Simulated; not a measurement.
Predict the output of the script below (unnamed code's Python interface).

Contents of `bclh7nsi2.xyz`:
```text
12

Si   -1.34640   -0.67180    0.34610
N     0.01390   -0.15440   -0.66550
Si    1.46020   -0.54350    0.26690
B     0.02100    1.37010   -0.89150
Cl   -1.25710    2.04780   -2.11810
H    -1.39110    0.13080    1.60420
H    -1.31440   -2.06830    0.61570
H    -2.59960   -0.31700   -0.40170
H     1.48150    0.18680    1.60940
H     2.68800   -0.14350   -0.45740
H     1.54080   -1.99370    0.54800
H     0.78010    2.10150   -0.42210
```

`run_ip.py`:
```python
'''Vertical ionisation energy and electron affinity of BClH7NSi2.'''

import dft


def energy_of(molecule, charge=0, unpaired=0):
    calc = molecule.calculation().basis(gaussian='def2-SVPD').functional('pbe0')
    if charge:
        calc = calc.charge(charge)
    if unpaired:
        calc = calc.spin('collinear', total=unpaired)
    report = calc.run(threads=1).report
    if report['published_state_doubts']:
        print('  doubts:', report['published_state_doubts'])
    return report['free_energy_ev']


def main() -> None:
    molecule = dft.Crystal.molecule_from_extxyz('bclh7nsi2.xyz')

    # total-energy differences at one geometry
    parent = energy_of(molecule, 0, 0)
    cation = energy_of(molecule, 1, 1)
    print(f'E(N)   = {parent:.5f} eV')
    print(f'E(N-1) = {cation:.5f} eV  (1 unpaired)')
    print(f'vertical ionisation energy {cation - parent:.3f} eV')
    anion = energy_of(molecule, -1, 1)
    print(f'E(N+1) = {anion:.5f} eV  (1 unpaired)')
    print(f'vertical electron affinity {parent - anion:.3f} eV' + ('' if anion < parent else ' (unbound in this basis)'))
    print(f'fundamental gap IP - EA = {cation + anion - 2 * parent:.3f} eV')


if __name__ == '__main__':
    main()
```

```console
$ python run_ip.py
E(N)   = -30536.19135 eV
E(N-1) = -30526.07464 eV  (1 unpaired)
vertical ionisation energy 10.117 eV
E(N+1) = -30536.52160 eV  (1 unpaired)
vertical electron affinity 0.330 eV
fundamental gap IP - EA = 9.786 eV
```

At this unrelaxed geometry removing an electron costs 10.12 eV and adding one releases 0.33 eV.

Notes:
- The settings weren't tested for convergence.
- The geometry is a force-field or estimated start, not a minimum of this method, and the basis set is short of its limit. All parts are taken at fixed geometry, without zero-point energy. At an unrelaxed start these energies can be a whole eV from those at the minimum, and a small affinity can change sign.
- The whole script took 77 s on 1 thread of Arm Neoverse V1, on a shared host, peak memory 0.68 GiB.
